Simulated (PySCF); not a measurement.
# BBrH₇NSi₂: NMR shifts, electronic excitations and K edges in gas and solvents, part 2 of 2

PySCF 2.14.0. Atoms count from 0. Earlier steps stand in the parts before.

## (5) Ultraviolet spectrum: B3LYP/def2-SVPD

Job settings and geometry (Å):

```
{"job": {"kind": "uv", "xc": "B3LYP", "basis": "def2-SVPD", "dynamic": true, "nstates": 6, "ntriplets": 0}, "charge": 0, "multiplicity": 1}
B      2.028369     1.549753    -0.576696
N      1.696105     0.288051    -0.022616
Si     0.030977    -0.337811    -0.081528
Si     2.982070    -0.695506     0.662159
Br     3.681270    -2.192019    -0.829255
H      3.177846     1.930481    -0.543130
H      1.167257     2.238974    -1.074271
H      0.014979    -1.628857    -0.829045
H     -0.445593    -0.593160     1.310309
H     -0.828442     0.672915    -0.751705
H      4.131899     0.159938     1.039700
H      2.437158    -1.464264     1.814261
```

Method: TDDFT B3LYP/def2-SVPD, vertical, gas phase, core orbitals frozen in the response.

The log of the run:

```text
coarse grid: 47760 points
cycle   1  E = -3236.5422232437  dE = -9.550e-01  |g| = 4.452e-01  |ddm| = 4.572e+00
cycle   2  E = -3236.4899623453  dE =  5.226e-02  |g| = 6.446e-01  |ddm| = 1.373e+00
cycle   3  E = -3236.5848446117  dE = -9.488e-02  |g| = 1.064e-01  |ddm| = 7.772e-01
cycle   4  E = -3236.5873493824  dE = -2.505e-03  |g| = 3.451e-02  |ddm| = 1.769e-01
cycle   5  E = -3236.5877118382  dE = -3.625e-04  |g| = 7.381e-03  |ddm| = 5.883e-02
cycle   6  E = -3236.5877212046  dE = -9.366e-06  |g| = 1.211e-03  |ddm| = 1.127e-02
final grid: 96736 points
cycle   7  E = -3236.5876812642  dE = -9.575e-08  |g| = 1.271e-03  |ddm| = 1.055e-02
cycle   8  E = -3236.5876811779  dE =  8.632e-08  |g| = 1.416e-03  |ddm| = 4.174e-03
cycle   9  E = -3236.5876816734  dE = -4.955e-07  |g| = 9.027e-05  |ddm| = 2.172e-03
cycle  10  E = -3236.5876816759  dE = -2.488e-09  |g| = 1.526e-05  |ddm| = 1.576e-04
cycle  11  E = -3236.5876816759  dE = -5.502e-11  |g| = 6.935e-06  |ddm| = 2.736e-05
converged SCF energy = -3236.5876816759

Static polarisability (au): isotropic 96.206, principal 85.488 95.363 107.767

Singlet excitations
state   eV       nm        f      main configurations
  1   6.2296    199.0   0.00629   H->L 0.46, H-3->L 0.27, H-1->L 0.15
  2   6.4020    193.7   0.00632   H-1->L 0.41, H->L 0.39
  3   6.5713    188.7   0.03801   H-3->L 0.39, H-1->L 0.35
  4   6.8139    182.0   0.00246   H->L+1 0.75, H-2->L 0.11
  5   6.9316    178.9   0.07824   H-2->L 0.54, H-3->L 0.23, H->L+1 0.12
  6   6.9788    177.7   0.05008   H-1->L+1 0.74
```

Run time: 23 s. Hardware: 1 thread of Intel Xeon 6975P-C, shared host; peak memory 0.78 GiB.

Frontier orbitals and where they lie:

| orbital | eV | atoms |
| --- | --- | --- |
| HOMO−3 | -8.85 | B0 28 %, Br4 17 %, H5 16 % |
| HOMO−2 | -8.65 | N1 32 %, Br4 12 %, Si2 12 % |
| HOMO−1 | -8.31 | Br4 73 %, N1 10 %, Si3 7 % |
| HOMO | -8.20 | Br4 71 %, Si3 9 %, N1 5 % |
| LUMO | -1.02 | B0 44 %, N1 18 %, H6 10 % |
| LUMO+1 | -0.40 | Br4 31 %, Si3 25 %, H10 10 % |
| LUMO+2 | -0.26 | Si2 27 %, Si3 17 %, H8 8 % |

With each of the 6 states as a Gaussian band of 0.4 eV half-width at 1/e, the curve within the window shown has maxima at 180 nm (ε 6,000) L/(mol cm). Beyond the last state computed it falls off for lack of states. The curve at chosen wavelengths:

```json
{"nm": "170", "ε (L/mol/cm)": "2742"}
{"nm": "172", "ε (L/mol/cm)": "3757"}
{"nm": "174", "ε (L/mol/cm)": "4720"}
{"nm": "176", "ε (L/mol/cm)": "5482"}
{"nm": "178", "ε (L/mol/cm)": "5936"}
{"nm": "180", "ε (L/mol/cm)": "6045"}
{"nm": "182", "ε (L/mol/cm)": "5840"}
{"nm": "184", "ε (L/mol/cm)": "5400"}
{"nm": "186", "ε (L/mol/cm)": "4818"}
{"nm": "188", "ε (L/mol/cm)": "4180"}
{"nm": "190", "ε (L/mol/cm)": "3545"}
{"nm": "192", "ε (L/mol/cm)": "2952"}
{"nm": "194", "ε (L/mol/cm)": "2419"}
{"nm": "195", "ε (L/mol/cm)": "2177"}
{"nm": "197", "ε (L/mol/cm)": "1743"}
{"nm": "199", "ε (L/mol/cm)": "1374"}
{"nm": "201", "ε (L/mol/cm)": "1065"}
{"nm": "203", "ε (L/mol/cm)": "811"}
{"nm": "205", "ε (L/mol/cm)": "607"}
{"nm": "207", "ε (L/mol/cm)": "446"}
{"nm": "209", "ε (L/mol/cm)": "321"}
{"nm": "211", "ε (L/mol/cm)": "228"}
{"nm": "213", "ε (L/mol/cm)": "158"}
{"nm": "215", "ε (L/mol/cm)": "108"}
{"nm": "217", "ε (L/mol/cm)": "72"}
{"nm": "219", "ε (L/mol/cm)": "48"}
```

Leading natural transition orbitals of singlet state 5: the hole lies on N1 30 %; Br4 27 %; H8 13 %; the particle on B0 36 %; H6 15 %; H5 12 %.

Leading natural transition orbitals of singlet state 1: the hole lies on Br4 28 %; H5, H6 about 20 % each; N1 10 %; the particle on B0 43 %; H5, H6 about 14 % each; N1 11 %.

Further results of this job:

```csv
property,computed
dipole moment (D),1.40
polarisability (Å³),14.26
HOMO–LUMO gap (eV),7.18
−ε(HOMO) (eV),8.20
C6 with itself (au),3264
```

The fields below are evaluated on a grid from the run's orbitals.

Frontier orbitals at B3LYP/def2-SVPD, with the share of their density that lies nearest to each atom:

```
orbital  energy (eV)                                   lies on
   HOMO        -8.20                         Br4 74 %; H11 6 %
   LUMO        -1.02  B0 40 %; H5, H6 about 15 % each; N1 11 %
```

ELF in a plane through or near 7 of the atoms.

Ten even steps from ' ' (0.00) to '@' (1.00):
```
                                                        
                                                        
                    ::::        ....                    
                ::%%@@@@##::..==@@@@@@++..              
              ..**@@@@@@@@**==%%@@@@@@%%--              
                --@@@@@@@@**--@@@@@@@@##..              
                  **@@@@%%==##**@@@@%%..                
        ..--++==::  ..::--==--==--::  ..==##%%++        
        ::**%%@@%%--..::**%%%%##::  ::@@@@@@@@@@--      
        ..--##%%%%::..++%%==++%%**--++@@@@@@@@@@**      
          ..--**::--==..%%####%%::::::**@@@@@@@@==      
            ..--..--==  ----====::##%%  ==**==::        
            ..----::..::..    ::  ..........            
            ......::--::..    ..==++==::..              
                    ....        ::--::..                
                                                        
                                                        
                                                        
                                                        
                                                        
```
The map spans 10.6 Å across and 9.8 Å up, centred on the molecule. Atoms in the plane (x, y in Å): B0 (0.1, 1.7), N1 (0.0, 0.3), Si2 (1.5, -0.7), Si3 (-1.5, -0.5), H5 (-1.0, 2.3), H6 (1.1, 2.3), H9 (2.7, 0.2).

log10 of the density (e/Å³) in the same plane.

Values, 10 rows by 14 columns:
```
-4.0 -4.0 -4.0 -4.0 -4.0 -4.0 -3.9 -3.9 -3.9 -4.0 -4.0 -4.0 -4.0 -4.0
-4.0 -4.0 -4.0 -3.7 -3.0 -2.4 -2.3 -2.4 -2.3 -2.6 -3.1 -4.0 -4.0 -4.0
-4.0 -4.0 -3.9 -3.0 -1.9 -0.7 -0.5 -0.8 -0.6 -1.1 -2.2 -3.4 -4.0 -4.0
-4.0 -4.0 -2.9 -2.3 -1.7 -0.5  0.0  1.4  0.0 -0.9 -1.9 -2.5 -3.3 -4.0
-4.0 -3.3 -2.1 -1.1 -0.8 -0.9 -0.1  0.4 -0.6 -1.0 -0.6 -1.2 -2.3 -3.4
-4.0 -3.1 -1.9 -0.9 -0.3  0.6  0.0  0.3 -0.1  0.4 -0.1 -1.0 -2.1 -3.3
-4.0 -3.1 -2.0 -1.2 -0.6 -0.4 -0.9 -1.1 -0.4 -0.1 -0.9 -1.9 -2.8 -3.8
-4.0 -3.5 -2.4 -1.8 -1.4 -1.3 -1.7 -2.0 -1.3 -1.2 -1.7 -2.7 -3.8 -4.0
-4.0 -4.0 -3.4 -2.9 -2.6 -2.7 -2.9 -3.0 -2.7 -2.6 -2.9 -3.8 -4.0 -4.0
-4.0 -4.0 -4.0 -4.0 -4.0 -4.0 -4.0 -4.0 -4.0 -4.0 -4.0 -4.0 -4.0 -4.0
```
The map spans 10.6 Å across and 9.8 Å up, centred on the molecule. Atoms in the plane (x, y in Å): B0 (0.1, 1.7), N1 (0.0, 0.3), Si2 (1.5, -0.7), Si3 (-1.5, -0.5), H5 (-1.0, 2.3), H6 (1.1, 2.3), H9 (2.7, 0.2).

On the surface of density 0.002 e/bohr³ the electrostatic potential runs from -0.38 V near Br4 to 1.43 V near H11.

## (6) TDDFT and polarisability: B3LYP/def2-SVPD in tetrahydrofuran

Same as in step 5 but for these lines:

```diff
@@ -1,2 +1,2 @@
-{"job": {"kind": "uv", "xc": "B3LYP", "basis": "def2-SVPD", "dynamic": true, "nstates": 6, "ntriplets": 0}, "charge": 0, "multiplicity": 1}
+{"job": {"kind": "uv", "xc": "B3LYP", "basis": "def2-SVPD", "solvent": "tetrahydrofuran", "nstates": 6, "ntriplets": 0}, "charge": 0, "multiplicity": 1}
 B      2.028369     1.549753    -0.576696
```

Level: TDDFT B3LYP/def2-SVPD, vertical, IEF-PCM tetrahydrofuran (non-equilibrium linear response), core orbitals frozen in the response.

The log of the run:

```text
coarse grid: 47760 points
cycle   1  E = -3236.5449879816  dE = -9.573e-01  |g| = 4.420e-01  |ddm| = 4.582e+00
cycle   2  E = -3236.4951622041  dE =  4.983e-02  |g| = 6.361e-01  |ddm| = 1.352e+00
cycle   3  E = -3236.5864764742  dE = -9.131e-02  |g| = 1.076e-01  |ddm| = 7.578e-01
cycle   4  E = -3236.5891592077  dE = -2.683e-03  |g| = 2.953e-02  |ddm| = 1.771e-01
cycle   5  E = -3236.5894183743  dE = -2.592e-04  |g| = 6.166e-03  |ddm| = 5.239e-02
cycle   6  E = -3236.5894233822  dE = -5.008e-06  |g| = 9.035e-04  |ddm| = 9.037e-03
final grid: 96736 points
cycle   7  E = -3236.5893830232  dE = -1.328e-07  |g| = 8.695e-04  |ddm| = 1.003e-02
cycle   8  E = -3236.5893830256  dE = -2.424e-09  |g| = 8.819e-04  |ddm| = 2.507e-03
cycle   9  E = -3236.5893831717  dE = -1.461e-07  |g| = 3.739e-05  |ddm| = 1.233e-03
cycle  10  E = -3236.5893831721  dE = -4.147e-10  |g| = 9.448e-06  |ddm| = 7.742e-05
converged SCF energy = -3236.5893831721

Static polarisability (au): isotropic 123.835, principal 112.500 123.322 135.683

Singlet excitations
state   eV       nm        f      main configurations
  1   6.2557    198.2   0.00765   H->L 0.40, H-3->L 0.29, H-2->L 0.20
  2   6.4894    191.1   0.00966   H->L 0.41, H-1->L 0.35
  3   6.6164    187.4   0.10072   H-1->L 0.47, H-3->L 0.21, H->L 0.12
  4   6.8600    180.7   0.03153   H-2->L 0.43, H->L+1 0.29, H-3->L 0.19
  5   6.9532    178.3   0.07881   H->L+1 0.51, H-3->L 0.17, H-2->L 0.16
  6   7.0779    175.2   0.04295   H-1->L+1 0.76
```

Run time: 17 s. Hardware: 1 thread of Intel Xeon 6975P-C, shared host; peak memory 0.95 GiB.

This run: HOMO -8.18 eV, LUMO -0.92 eV; lowest singlet 6.26 eV.

## (7) Excited states and response: B3LYP/def2-SVPD in water

Same as in step 6 but for these lines:

```diff
@@ -1,2 +1,2 @@
-{"job": {"kind": "uv", "xc": "B3LYP", "basis": "def2-SVPD", "solvent": "tetrahydrofuran", "nstates": 6, "ntriplets": 0}, "charge": 0, "multiplicity": 1}
+{"job": {"kind": "uv", "xc": "B3LYP", "basis": "def2-SVPD", "solvent": "water", "nstates": 6, "ntriplets": 0}, "charge": 0, "multiplicity": 1}
 B      2.028369     1.549753    -0.576696
```

Method: TDDFT B3LYP/def2-SVPD, vertical, IEF-PCM water (non-equilibrium linear response), core orbitals frozen in the response.

The log of the run:

```text
coarse grid: 47760 points
cycle   1  E = -3236.5455452167  dE = -9.578e-01  |g| = 4.415e-01  |ddm| = 4.584e+00
cycle   2  E = -3236.4960869206  dE =  4.946e-02  |g| = 6.348e-01  |ddm| = 1.351e+00
cycle   3  E = -3236.5868931183  dE = -9.081e-02  |g| = 1.074e-01  |ddm| = 7.552e-01
cycle   4  E = -3236.5895792034  dE = -2.686e-03  |g| = 2.854e-02  |ddm| = 1.767e-01
cycle   5  E = -3236.5898200716  dE = -2.409e-04  |g| = 6.011e-03  |ddm| = 5.120e-02
cycle   6  E = -3236.5898246121  dE = -4.540e-06  |g| = 8.710e-04  |ddm| = 8.746e-03
final grid: 96736 points
cycle   7  E = -3236.5897841651  dE = -1.323e-07  |g| = 8.298e-04  |ddm| = 9.938e-03
cycle   8  E = -3236.5897841698  dE = -4.638e-09  |g| = 8.342e-04  |ddm| = 2.332e-03
cycle   9  E = -3236.5897842921  dE = -1.223e-07  |g| = 3.547e-05  |ddm| = 1.141e-03
cycle  10  E = -3236.5897842924  dE = -3.292e-10  |g| = 1.273e-05  |ddm| = 7.264e-05
converged SCF energy = -3236.5897842924

Static polarisability (au): isotropic 132.190, principal 121.483 131.706 143.381

Singlet excitations
state   eV       nm        f      main configurations
  1   6.2667    197.8   0.00711   H->L 0.40, H-3->L 0.29, H-2->L 0.23
  2   6.5104    190.4   0.01016   H->L 0.41, H-1->L 0.34
  3   6.6324    186.9   0.10565   H-1->L 0.50, H-3->L 0.18, H->L 0.13
  4   6.8725    180.4   0.03153   H-2->L 0.44, H-3->L 0.24, H->L+1 0.23
  5   6.9741    177.8   0.06644   H->L+1 0.55, H-3->L 0.15, H-2->L 0.11
  6   7.1048    174.5   0.04420   H-1->L+1 0.74, H->L+1 0.08
```

Run time: 19 s. Hardware: 1 thread of Intel Xeon 6975P-C, shared host; peak memory 0.84 GiB.

This run: HOMO -8.19 eV, LUMO -0.90 eV; lowest singlet 6.27 eV.

## (8) K-edge absorption: BHandHLYP/def2-SVPD+aug-pcX-1+pcseg-1

Same as in step 7 but for these lines:

```diff
@@ -1,2 +1,2 @@
-{"job": {"kind": "uv", "xc": "B3LYP", "basis": "def2-SVPD", "solvent": "water", "nstates": 6, "ntriplets": 0}, "charge": 0, "multiplicity": 1}
+{"job": {"kind": "xas", "xc": "BHandHLYP", "basis": {"default": "aug-pcX-1", "H": "pcseg-1", "Si": "def2-SVPD", "Br": "def2-SVPD"}}, "charge": 0, "multiplicity": 1}
 B      2.028369     1.549753    -0.576696
```

Level: core-valence-separated TDA BHandHLYP/aug-pcX-1 H:pcseg-1 Si:def2-SVPD Br:def2-SVPD, K edges, non-relativistic, gas phase.

The log of the run:

```text
coarse grid: 47760 points
cycle   1  E = -3236.4649307943  dE = -9.404e-01  |g| = 3.770e-01  |ddm| = 3.454e+00
cycle   2  E = -3236.4789148738  dE = -1.398e-02  |g| = 3.373e-01  |ddm| = 8.045e-01
cycle   3  E = -3236.5042042522  dE = -2.529e-02  |g| = 6.428e-02  |ddm| = 3.506e-01
cycle   4  E = -3236.5049588766  dE = -7.546e-04  |g| = 2.515e-02  |ddm| = 8.677e-02
cycle   5  E = -3236.5051464637  dE = -1.876e-04  |g| = 5.857e-03  |ddm| = 3.627e-02
cycle   6  E = -3236.5051522283  dE = -5.765e-06  |g| = 5.312e-04  |ddm| = 6.249e-03
final grid: 96736 points
cycle   7  E = -3236.5051277501  dE = -1.016e-07  |g| = 3.718e-04  |ddm| = 2.220e-03
cycle   8  E = -3236.5051277574  dE = -7.317e-09  |g| = 3.257e-04  |ddm| = 7.340e-04
cycle   9  E = -3236.5051277741  dE = -1.671e-08  |g| = 5.350e-05  |ddm| = 2.966e-04
cycle  10  E = -3236.5051277747  dE = -6.034e-10  |g| = 1.320e-05  |ddm| = 5.261e-05
converged SCF energy = -3236.5051277747

B K edge
   eV          f      from atoms
  186.646   0.08298   B0
  191.016   0.00892   B0
  191.280   0.00176   B0
  191.525   0.00222   B0
  191.709   0.02113   B0
  192.024   0.00767   B0
  192.057   0.00694   B0
  192.296   0.00044   B0

N K edge
   eV          f      from atoms
  398.151   0.02679   N1
  399.673   0.00929   N1
  400.156   0.00821   N1
  400.694   0.02978   N1
  400.991   0.00187   N1
  401.362   0.00153   N1
  401.667   0.00350   N1
  401.971   0.00114   N1
```

It took 12 s on 1 thread of Intel Xeon 6975P-C, shared host; peak memory 0.87 GiB.

## (9) Run by run: NMR shifts

Shifts (ppm), means over like atoms, with basis size and wall time:

| run | H10 | H5 | H7 | B0 | N1 | Si3 | Si2 | functions | time |
| --- | --- | --- | --- | --- | --- | --- | --- | --- | --- |
| PBE0/pcSseg-1 in tetrahydrofuran | 5.75 | 5.53 | 4.94 | 52.0 | 144.7 | 2.0 | -31.5 | 158 | 13 s |
| PBE0/pcSseg-1 in water | 5.76 | 5.51 | 4.93 | 52.0 | 145.4 | 2.2 | -31.4 | 158 | 12 s |

The continuum's effect on the ground state:

| solvent | ε | polarisation energy (Eh) | μ (D) |
| --- | --- | --- | --- |
| tetrahydrofuran | 7.43 | -0.0021 | 1.88 |
| water | 78.36 | -0.0026 | 1.98 |

## (10) Side by side: electronic excitations

Excitations and ground-state properties, with basis size and wall time:

```
                               run  lowest singlet (eV)  brightest (eV)      f  gap (eV)  α (Å³)  μ (D)  functions  time
                   B3LYP/def2-SVPD                 6.23            6.93  0.078      7.18   14.26   1.40        185  23 s
B3LYP/def2-SVPD in tetrahydrofuran                 6.26            6.62  0.101      7.27   18.35   1.81        185  17 s
          B3LYP/def2-SVPD in water                 6.27            6.63  0.106      7.28   19.59   1.92        185  19 s
```

The continuum's effect on the ground state:

| solvent | ε | polarisation energy (Eh) | μ (D) |
| --- | --- | --- | --- |
| tetrahydrofuran | 7.43 | -0.0019 | 1.81 |
| water | 78.36 | -0.0025 | 1.92 |

## (11) What came out

The summary covers parts 1 to 2.

| quantity | value |
| --- | --- |
| point group | C1 |
| rotational constants (main isotopes) | 3.49, 0.94, 0.86 GHz |
| 1H shifts against TMS (PBE0/pcSseg-1, tetrahydrofuran, means over atoms taken as alike) | 5.75, 5.53, 4.94 ppm |
| 11B shifts against BF3·OEt2 (PBE0/pcSseg-1, tetrahydrofuran) | 52.0 ppm |
| 15N shifts against NH3 (PBE0/pcSseg-1, tetrahydrofuran) | 144.7 ppm |
| 29Si shifts against TMS (PBE0/pcSseg-1, tetrahydrofuran) | 2.0, -31.5 ppm |
| shieldings of Br (PBE0/pcSseg-1, tetrahydrofuran) | Br4 2607.1 ppm |
| lowest singlet (B3LYP/def2-SVPD) | 6.23 eV (199 nm), f = 0.006 |
| brightest single state of those computed | state 5, 6.93 eV, f = 0.078 |
| surface potential, least and greatest | -0.38 V and 1.43 V |
| B K edge | first line 186.65 eV, strongest 186.65 eV (f = 0.083) |
| N K edge | first line 398.15 eV, strongest 400.69 eV (f = 0.030) |
| range of the shift of N1 | 144.7 to 145.4 ppm |
| range of the lowest singlet | 6.23 to 6.27 eV |

Over 13 steps the energy fell by 0.202 eV; of the close pairs, Si3–H10 changed most, 1.415 to 1.482 Å. At PBE0/pcSseg-1: Shielding is most anisotropic at Br4 (span 617 ppm, paramagnetic term -517 ppm). The lowest singlet, at 6.23 eV, is HOMO→LUMO 0.46, HOMO−3→LUMO 0.27 and is weak; of the 6 states computed, the strongest absorption comes from state 5 at 6.93 eV (the last state computed is bright too, and its partners may lie past the list). By nearest atom (B3LYP/def2-SVPD), the HOMO sits on Br4 74 %; H11 6 % and the LUMO on B0 40 %; H5, H6 about 15 % each. At the B edge the strongest single line lifts a 1s electron of B0 into several orbitals, led by LUMO (weight 0.69), and it is the first line. Absolute edge energies from this method are off by several eV; spacings are better. Among the atoms with a shift in every run: In ppm, N1 moves most: its shift spreads over 0.8 ppm, from 144.7 (PBE0/pcSseg-1 in tetrahydrofuran) to 145.4 (PBE0/pcSseg-1 in water). Part of that comes from the computed reference. The continuum holds electrostatics alone: no hydrogen bonds to the solvent, and the gas-phase geometry is kept. The lowest singlet runs from 6.23 eV (B3LYP/def2-SVPD) to 6.27 eV (B3LYP/def2-SVPD in water), while the orbital gap spans 7.18 to 7.28 eV. The lowest state need not be the same one in every run. Spin-orbit coupling is left out, which matters for shieldings and couplings at and beside the heavy atoms.
